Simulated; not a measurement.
# Mg started in the widest void in zincblende AlAs, 65 atoms, charge +2

How high is the barrier for this jump? The start is relaxed, a band joins it to the far end, and PBEsol and HSE06 are the levels used.

All numbers are computed with an electronic-structure code (PAW, plane waves).

**1. Starting point**

65 atoms (32 Al, 32 As, 1 Mg); a = 11.348 Å, b = 11.348 Å, c = 11.348 Å, α = 90.00°, β = 90.00°, γ = 90.00°. All atoms were shaken off their sites by about 0.02 Å along each axis. Defect site 1: (0.375, 0.375, 0.375).

The runs, in order: (2) PBEsol relaxation at the single k point (¼, ¼, ¼), on 1 × NVIDIA GB200 with 8 threads of Arm Neoverse-V2; (3) HSE06 single point at the single k point (¼, ¼, ¼), on 1 × NVIDIA GB200 with 8 threads of Arm Neoverse-V2; (4) PBEsol band at the single k point (¼, ¼, ¼), on 1 × NVIDIA GB200 with 8 threads of Arm Neoverse-V2; (5) HSE06 single point at the single k point (¼, ¼, ¼), on 1 × NVIDIA GB200 with 8 threads of Arm Neoverse-V2.

**2. PBEsol relaxation in the fixed cell**

in.yaml reads:

```yaml
crystal:
  lattice:
    - [11.348197, 0.000000, 0.000000]
    - [0.000000, 11.348197, 0.000000]
    - [0.000000, 0.000000, 11.348197]
  atoms:
    - { symbol: Al, position: [0.998650, 0.996758, 0.999890] }
    - { symbol: Al, position: [0.002104, 0.000892, 0.499416] }
    - { symbol: Al, position: [0.002430, 0.497323, 0.998493] }
    - { symbol: Al, position: [0.999728, 0.498531, 0.501075] }
    - { symbol: Al, position: [0.501722, 0.999712, 0.999902] }
    - { symbol: Al, position: [0.502636, 0.001109, 0.502276] }
    - { symbol: Al, position: [0.502288, 0.500414, 0.000692] }
    - { symbol: Al, position: [0.499844, 0.499623, 0.499916] }
    - { symbol: Al, position: [0.252700, 0.250430, 0.000500] }
    - { symbol: Al, position: [0.250042, 0.247261, 0.497437] }
    - { symbol: Al, position: [0.250838, 0.751880, 0.999995] }
    - { symbol: Al, position: [0.249849, 0.747516, 0.497005] }
    - { symbol: Al, position: [0.749507, 0.252193, 0.001155] }
    - { symbol: Al, position: [0.752247, 0.248116, 0.499340] }
    - { symbol: Al, position: [0.750822, 0.752127, 0.000966] }
    - { symbol: Al, position: [0.750643, 0.750613, 0.498886] }
    - { symbol: Al, position: [0.250633, 0.001216, 0.248500] }
    - { symbol: Al, position: [0.246672, 0.999268, 0.750191] }
    - { symbol: Al, position: [0.248661, 0.499287, 0.246385] }
    - { symbol: Al, position: [0.252389, 0.501600, 0.751990] }
    - { symbol: Al, position: [0.751083, 0.001762, 0.251326] }
    - { symbol: Al, position: [0.751064, 0.996765, 0.749689] }
    - { symbol: Al, position: [0.748982, 0.500788, 0.248589] }
    - { symbol: Al, position: [0.751244, 0.500059, 0.746741] }
    - { symbol: Al, position: [0.998024, 0.249410, 0.250313] }
    - { symbol: Al, position: [0.001463, 0.246976, 0.748163] }
    - { symbol: Al, position: [0.998915, 0.751268, 0.250434] }
    - { symbol: Al, position: [0.000432, 0.749330, 0.752059] }
    - { symbol: Al, position: [0.501615, 0.249404, 0.247742] }
    - { symbol: Al, position: [0.501074, 0.252415, 0.749286] }
    - { symbol: Al, position: [0.501239, 0.748776, 0.251851] }
    - { symbol: Al, position: [0.497737, 0.749343, 0.752200] }
    - { symbol: As, position: [0.125018, 0.126388, 0.127507] }
    - { symbol: As, position: [0.124458, 0.122000, 0.628788] }
    - { symbol: As, position: [0.122180, 0.624395, 0.125479] }
    - { symbol: As, position: [0.125474, 0.625103, 0.622493] }
    - { symbol: As, position: [0.623723, 0.122991, 0.126614] }
    - { symbol: As, position: [0.627684, 0.120503, 0.629322] }
    - { symbol: As, position: [0.626131, 0.626375, 0.124671] }
    - { symbol: As, position: [0.624386, 0.622787, 0.624121] }
    - { symbol: As, position: [0.374664, 0.376294, 0.124260] }
    - { symbol: As, position: [0.374392, 0.371534, 0.626097] }
    - { symbol: As, position: [0.374686, 0.873723, 0.123424] }
    - { symbol: As, position: [0.373093, 0.873309, 0.624598] }
    - { symbol: As, position: [0.879668, 0.378629, 0.125415] }
    - { symbol: As, position: [0.876376, 0.375865, 0.624274] }
    - { symbol: As, position: [0.875554, 0.875062, 0.124512] }
    - { symbol: As, position: [0.876856, 0.876732, 0.626031] }
    - { symbol: As, position: [0.379279, 0.124145, 0.373098] }
    - { symbol: As, position: [0.375482, 0.125473, 0.874753] }
    - { symbol: As, position: [0.374363, 0.624238, 0.374853] }
    - { symbol: As, position: [0.374177, 0.622500, 0.872381] }
    - { symbol: As, position: [0.874192, 0.128937, 0.376145] }
    - { symbol: As, position: [0.875239, 0.124723, 0.874278] }
    - { symbol: As, position: [0.876733, 0.625626, 0.373804] }
    - { symbol: As, position: [0.875773, 0.625542, 0.877528] }
    - { symbol: As, position: [0.126531, 0.379694, 0.376317] }
    - { symbol: As, position: [0.125082, 0.370873, 0.877494] }
    - { symbol: As, position: [0.125371, 0.877487, 0.375689] }
    - { symbol: As, position: [0.123569, 0.875481, 0.877419] }
    - { symbol: As, position: [0.625366, 0.374343, 0.375497] }
    - { symbol: As, position: [0.622635, 0.374702, 0.873089] }
    - { symbol: As, position: [0.625584, 0.875411, 0.376541] }
    - { symbol: As, position: [0.626378, 0.877278, 0.872202] }
    - { symbol: Mg, position: [0.374965, 0.373433, 0.373675] }
  symmetry: { detect: false }
kpoints:
  mp_grid: { grid: [1, 1, 1], shift: [0.25, 0.25, 0.25] }
hamiltonian:
  xc: pbesol
total_charge: 2
scf:
  occupations: { method: fermi_dirac, width: 0.01 }
relax:
  f_tol: 0.03
  max_steps: 80
  escape_saddle: false
  adjacent_minimum: "off"
output:
  forces: true
  eigenvalues: true
  populations: true
  charged_corrections: { epsilon: 10.1 }
```

The run is started by

```
$ dft run in.yaml --threads 8 --pin off --max-ram 118750MiB --runs-dir r --events-out ev --progress --plain --backend cuda --devices 0, --max-vram 170GiB
```

Log:

```text
Pseudopotentials: kind: paw
Functional definition: PBEsol
  exchange = pbesol_x
  correlation = pbesol_c
Crystal: 65 atoms, lattice volume = 1461.439 Å³
Basis set: ecut = 420 eV, 28425 PW (Γ), exchange–correlation on 160×160×160 points (8 copies of the dense FFT grid, shifted against one another)
Bands: 357, of which v1, the nominal top of the filled ones, is band 292 counted from 1 (291 counted from 0)
Symmetry: 1 space group operations
k-points: 1
Non-local potential: Al, projectors of the file, l = 0: 2, l = 1: 2, l = 2: 1
Non-local potential: As, projectors of the file, l = 0: 2, l = 1: 2, l = 2: 3, l = 3: 1
Non-local potential: Mg, projectors of the file, l = 0: 3, l = 1: 2, l = 2: 1
PAW form: soft (Blöchl's): semilocal exchange-correlation on the pseudo side does not see the compensation charge
PAW frozen core: Al, regenerated for the run's functional, and the local potential with it (the file was generated under x = pbe(κ = 0.804, μ = 0.2195149727645171), c = pbe(β = 0.06672455060314922))
PAW frozen core: As, regenerated for the run's functional, and the local potential with it (the file was generated under x = pbe(κ = 0.804, μ = 0.2195149727645171), c = pbe(β = 0.06672455060314922))
PAW frozen core: Mg, regenerated for the run's functional, and the local potential with it (the file was generated under x = pbe(κ = 0.804, μ = 0.2195149727645171), c = pbe(β = 0.06672455060314922))
PAW one-centre angular grid: Al, 110 points (default); XC on 64 Gauss nodes
PAW one-centre angular grid: As, 590 points (default); XC on 64 Gauss nodes
PAW one-centre angular grid: Mg, 110 points (default); XC on 64 Gauss nodes
Initial density: superposition of atomic densities (neutral atoms scaled as one to the charged cell's electrons: chi_scale 0, normalization atom), corrected by the library's trained network
Initial wavefunctions: pseudopotential atomic-orbital guess
Functional: x = pbesol(κ = 0.804, μ = 0.12345679012345678), c = pbesol(β = 0.046)
SCF iter   1: F=—  HF=-172754.292084 eV  |F-HF|=—  |Δ(HF+E_count)|=         —  Δρ=6.86e-3  dr2=8.20e-1  ethr=1.77e-3  ⟨swp⟩=6.0  Hψ=1338  notcnv=0  defer=19
preconditioner: auto → Resta (q_TF=auto, 2.342 Å⁻¹)  ε∞=4.5  [insulator: Δε(μ)=1.476 eV  Ē_g=8.332 eV  σ=0.010 eV  W_gap=1.00  n_scr=304 (ndim 8)  ℏωp=15.5 eV  f_vac=0.005  D(μ)=0.00/eV (n_scr^D=0)  ε∞_Penn≈4.5]
SCF iter   2: F=—  HF=-172754.043386 eV  |F-HF|=—  |Δ(HF+E_count)|=   2.49e-1  Δρ=3.64e-3  dr2=1.68e-1  ethr=1.40e-4  ⟨swp⟩=3.0  Hψ=542  notcnv=0  defer=61
SCF iter   3: F=—  HF=-172753.966419 eV  |F-HF|=—  |Δ(HF+E_count)|=   7.70e-2  Δρ=9.48e-4  dr2=1.18e-2  ethr=2.88e-5  ⟨swp⟩=2.0  Hψ=539  notcnv=0  defer=61
SCF iter   4: F=—  HF=-172753.962739 eV  |F-HF|=—  |Δ(HF+E_count)|=   3.68e-3  Δρ=2.36e-4  dr2=1.12e-3  ethr=2.03e-6  ⟨swp⟩=2.0  Hψ=588  notcnv=0  defer=61
SCF iter   5: F=—  HF=-172753.962885 eV  |F-HF|=—  |Δ(HF+E_count)|=   1.45e-4  Δρ=7.20e-5  dr2=1.25e-4  ethr=1.92e-7  ⟨swp⟩=2.0  Hψ=582  notcnv=0  defer=61
SCF iter   6: F=-172753.962922 eV  HF=-172753.962920 eV  |F-HF|=1.72e-6  |Δ(HF+E_count)|=   3.53e-5  Δρ=2.52e-5  dr2=1.55e-5  ethr=3.85e-9  ⟨swp⟩=12.0  Hψ=2376  notcnv=0
SCF 1 converged in 6 iterations: F = -172753.962922 eV  dr2 = 1.55e-5
relax step   1: F+E_penalty+E_count = -172753.96292157 eV  Δ(F+E_penalty+E_count) = +0.000e0 eV  max|allowed force component| = 1.755e0 eV/Å  Δτ_max = 0.0000 Å  (6 SCF iters, dr2 threshold 2.25e-5 eV, accepted)
[... 10 lines left out ...]
relax step   2: F+E_penalty+E_count = -172755.43183978 eV  Δ(F+E_penalty+E_count) = -1.469e0 eV  max|allowed force component| = 2.540e-1 eV/Å  Δτ_max = 0.1980 Å  (5 SCF iters, dr2 threshold 1.00e-4 eV, accepted)
[... 7 lines left out ...]
relax step   3: F+E_penalty+E_count = -172755.51335991 eV  Δ(F+E_penalty+E_count) = -8.152e-2 eV  max|allowed force component| = 4.651e-2 eV/Å  Δτ_max = 0.0605 Å  (5 SCF iters, dr2 threshold 4.03e-6 eV, accepted)
[... 8 lines left out ...]
relax step   4: F+E_penalty+E_count = -172755.51518994 eV  Δ(F+E_penalty+E_count) = -1.830e-3 eV  max|allowed force component| = 2.153e-2 eV/Å  Δτ_max = 0.0136 Å  (6 SCF iters, accepted)
SCF converged after 6 iterations
Free energy (F): -172755.515190 eV
Harris-Foulkes:  -172755.515190 eV  (|F-HF|=8.00e-9)
Internal energy: -172755.515190 eV  (E = F + TS)
E sigma→0 (E₀):  -172755.515190 eV
Fermi energy:    7.002756 eV
--- Per-component energies (eV) ---
  E_band       = -8921.753489
  E_kinetic    = 4109.237476
  E_local      = -69649.026552  (includes V_loc(G=0)·N_el)
  E_nonlocal   = -20949.889327
  E_hartree    = 36913.582076
  E_xc         = -3787.804123
  E_vxc        = -3482.914185  (∫ρ·V_xc dr)
  E_paw        = -72225.397068  (= ΣΔE_a)
  E_vpaw       = 7223.673927  (= ΣTr[D̂ρ^β])
  E_aug_tail   = 0.000160  (compensation charges beyond the density's cutoff)
  E_ewald      = -47197.814861
  E_core_change = 31.597029  (= ΣΔE_core)
  E_smearing   = -0.000000  (= −TS)
  E_closure    = -0.000000  (closes the sum)
  E_deformation_potential = 26.031903  (in the stress; not in F)
  Σ components = -172755.515190   (vs F -172755.515190, Δ=0.00e0)
--- Forces (eV/Å), atoms counted from 1 ---
  atom   1  Al    -0.00691505    -0.00721907    -0.00499784
  atom   2  Al    -0.00831118    -0.01195254     0.00478740
  atom   3  Al    -0.00376485     0.00137983    -0.00841471
  atom   4  Al    -0.00542633     0.00086978     0.00350759
  atom   5  Al     0.00360642    -0.00147509    -0.00403361
  atom   6  Al    -0.00052313    -0.00937965     0.00737092
  atom   7  Al     0.00699097     0.00450961    -0.00561373
  atom   8  Al     0.00440091    -0.00118173    -0.00231256
  atom   9  Al    -0.00141810    -0.00356992    -0.00599442
  atom  10  Al    -0.01553010    -0.01419094     0.02152872
  atom  11  Al     0.00033446     0.00402419     0.00017466
  atom  12  Al    -0.00387612     0.00624491     0.00428145
  atom  13  Al     0.00068303    -0.00129341    -0.00619877
  atom  14  Al     0.00490529    -0.00564706     0.00272563
  atom  15  Al     0.00738914     0.00800989    -0.00681671
  atom  16  Al     0.00181714    -0.00024801     0.00458555
  atom  17  Al    -0.00623718    -0.00595234    -0.00044551
  atom  18  Al    -0.00165371    -0.00753862     0.00557170
  atom  19  Al    -0.00901187     0.01110186    -0.00982233
  atom  20  Al    -0.00092343     0.00259992     0.01210094
  atom  21  Al    -0.00064092    -0.00802217     0.00028166
  atom  22  Al     0.00483611    -0.00606897     0.00575850
  atom  23  Al     0.00906196     0.00226096    -0.00397790
  atom  24  Al     0.00567930     0.00664860     0.00026771
  atom  25  Al    -0.00909006    -0.00636558    -0.00539258
  atom  26  Al    -0.00198029    -0.00388463     0.00178214
  atom  27  Al    -0.00181488    -0.00094161    -0.00201157
  atom  28  Al    -0.00098041     0.00515326     0.00642582
  atom  29  Al     0.00644357     0.00198580    -0.00029041
  atom  30  Al     0.00349725    -0.00095034     0.01067824
  atom  31  Al     0.00360854     0.01084166    -0.00148227
  atom  32  Al     0.00719890     0.00140172     0.00288771
  atom  33  As     0.00820269     0.00789031     0.00507063
  atom  34  As     0.00836428     0.01453631    -0.00703807
  atom  35  As     0.00173509     0.00395190     0.00133203
  atom  36  As     0.00357672    -0.00247597    -0.00650708
  atom  37  As     0.00019293     0.00418224     0.00285197
  atom  38  As    -0.00140598     0.00719409    -0.00361038
  atom  39  As    -0.01191962    -0.00753899     0.00770397
  atom  40  As    -0.01323936    -0.00985670    -0.00963215
  atom  41  As     0.00663183    -0.00058950    -0.00150273
  atom  42  As     0.00184774    -0.00041664    -0.00559763
  atom  43  As     0.00405692    -0.00200354    -0.00029633
  atom  44  As    -0.00049474     0.00315205    -0.00790021
  atom  45  As    -0.00082759     0.00371131     0.00725675
  atom  46  As    -0.00216215     0.00071033    -0.00292279
  atom  47  As     0.00088769     0.00287752     0.00307673
  atom  48  As     0.00156972     0.00156454    -0.00375942
  atom  49  As     0.00757725    -0.00243614    -0.00681184
  atom  50  As     0.00076828    -0.00039264    -0.00074627
  atom  51  As     0.00512027     0.00214095     0.00043412
  atom  52  As    -0.00531747    -0.00650474    -0.00220120
  atom  53  As     0.00595566     0.00596457     0.00191407
  atom  54  As     0.00140778     0.00172422     0.00111302
  atom  55  As     0.00045655    -0.00436826     0.00121531
  atom  56  As    -0.00822589    -0.00493950     0.00372863
  atom  57  As    -0.00525247     0.00083428    -0.00086635
  atom  58  As     0.00227961     0.00044026    -0.00199541
  atom  59  As     0.00590960     0.00429735    -0.00292138
  atom  60  As    -0.00049071     0.00315383    -0.00319247
  atom  61  As    -0.00921634     0.00445868     0.00031560
  atom  62  As    -0.00606846    -0.00357464     0.00062946
  atom  63  As    -0.00190178     0.00361280    -0.00366561
  atom  64  As    -0.00620821    -0.00465604     0.00187578
  atom  65  Mg     0.01385231     0.00221259     0.00573200
  max |Σ_I F_I| component: 1.75e-5 eV/Å
--- Charged-cell corrections in eV (Makov–Payne, q = +2.000 e, ε = 10.100) ---
  F (periodic)     = -172755.515190  (uncorrected; the corrections below are reported, never added to it)
  E_corr1          = +0.712916  (monopole, q²α_M/2εL)
  F Makov-Payne    = -172754.802274  (F + E_corr1; no measured alignment; for a localised charge, not one spread in a band: unchecked)
--- Band table (eV) ---
  k-point 0: bands = [... 280 lower levels ..., "5.4131", "5.4672", "5.4766", "5.4830", "5.4833", "5.5893", "5.5898", "5.8309", "5.8312", "5.8654", "6.1584", "6.1590", "7.8399", "8.0918", "8.0924", "8.4177", "8.5364", "8.7139", "8.7142", "8.8450", "8.9890", "8.9924", "8.9927", "9.0303", ... 53 higher levels ...]
--- Relaxed structure (4 steps of the walk, 4 accepted, 0 SCFs on fresh bases) ---
  F+E_penalty+E_count = -172755.51518994 eV   max|allowed force component| = 2.153e-2 eV/Å
  atoms:
    - { symbol: Al, position: [0.999776404941823, 0.9991856591660917, 0.999278257597877] }
    - { symbol: Al, position: [-0.0021736682199014986, -0.002590993031844096, 0.49738084235643104] }
[... 5 atoms left out ...]
    - { symbol: Al, position: [0.5137891374566497, 0.5131665997658449, 0.5134281613404525] }
[... 1 atom left out ...]
    - { symbol: Al, position: [0.23862688555003542, 0.2380965741780841, 0.511680286256599] }
[... 8 atoms left out ...]
    - { symbol: Al, position: [0.238598153594029, 0.511410571982547, 0.23828168490395096] }
[... 9 atoms left out ...]
    - { symbol: Al, position: [0.5119542350808214, 0.23781753049903293, 0.23817461545081037] }
[... 11 atoms left out ...]
    - { symbol: As, position: [0.3749681572515374, 0.37442560655594187, 0.12760068265066207] }
[... 9 atoms left out ...]
    - { symbol: As, position: [0.37572996265519265, 0.6222585954161903, 0.3753647013716098] }
[... 5 atoms left out ...]
    - { symbol: As, position: [0.12798613967842162, 0.3745340701301223, 0.37477936234936327] }
[... 3 atoms left out ...]
    - { symbol: As, position: [0.622923176685111, 0.37505802379206427, 0.375309624495745] }
[... 3 atoms left out ...]
    - { symbol: Mg, position: [0.37612595805444043, 0.3755834860861383, 0.37574718503926324] }
--- Löwdin populations: 65 sites ---
  site symbol       q [e]
     0     Al      2.5774
     1     Al      2.5781
     2     Al      2.5780
     3     Al      2.5821
     4     Al      2.5780
     5     Al      2.5822
     6     Al      2.5822
     7     Al      2.7210
     8     Al      2.5826
     9     Al      2.7168
    10     Al      2.5813
    11     Al      2.5821
    12     Al      2.5813
    13     Al      2.5822
    14     Al      2.5782
    15     Al      2.5799
    16     Al      2.5827
    17     Al      2.5814
    18     Al      2.7165
    19     Al      2.5821
    20     Al      2.5813
    21     Al      2.5782
    22     Al      2.5822
    23     Al      2.5799
    24     Al      2.5827
    25     Al      2.5814
    26     Al      2.5813
    27     Al      2.5782
    28     Al      2.7163
    29     Al      2.5822
    30     Al      2.5822
    31     Al      2.5799
    32     As     15.3265
    33     As     15.3093
    34     As     15.3096
    35     As     15.3260
    36     As     15.3095
    37     As     15.3260
    38     As     15.3259
    39     As     15.3050
    40     As     15.3949
    41     As     15.3976
    42     As     15.3228
    43     As     15.3227
    44     As     15.3228
    45     As     15.3227
    46     As     15.3257
    47     As     15.3243
    48     As     15.3947
    49     As     15.3228
    50     As     15.3980
    51     As     15.3227
    52     As     15.3228
    53     As     15.3257
    54     As     15.3227
    55     As     15.3242
    56     As     15.3948
    57     As     15.3228
    58     As     15.3228
    59     As     15.3257
    60     As     15.3979
    61     As     15.3226
    62     As     15.3227
    63     As     15.3242
    64     Mg      8.4258
  spilling = 0.002917 (of n_electrons = 584.000000)
```

Wall time 4.6 s (1 × NVIDIA GB200 with 8 threads of Arm Neoverse-V2, shared host); peak host memory 2 GiB.

The walk:

```csv
accepted step,energy change (eV),largest force component (eV/Å),SCF cycles
1,0.000,1.755,6
2,-1.469,0.254,5
3,-1.550,0.046,5
4,-1.552,0.021,6
```

Largest shifts, less the median shift:

```csv
atom,shift (Å),dx,dy,dz
Al8,0.271,0.158,0.156,0.155
Al10,0.232,-0.129,-0.102,0.164
As40,0.216,0.121,0.133,0.120
Al29,0.204,0.117,-0.129,-0.106
Al19,0.202,-0.114,0.140,-0.090
As37,0.159,0.096,-0.068,-0.107
As35,0.136,-0.053,0.085,-0.092
As34,0.104,-0.079,-0.056,0.038
```

Neighbours of the placed atom Mg65, before and after:

```
atom  before (Å)  after (Å)  own shift (Å)
Al19       2.486      2.692          0.201
Al10       2.456      2.692          0.232
Al29       2.468      2.694          0.207
 Al8       2.472      2.705          0.269
As51       2.846      2.799          0.028
As61       2.842      2.801          0.029
As42       2.865      2.801          0.060
As57       2.820      2.816          0.063
```

Spacing of the frontier levels at the single k point (¼, ¼, ¼): 1.68 eV (6.159 to 7.840 eV).

[end of part 1 of 2]
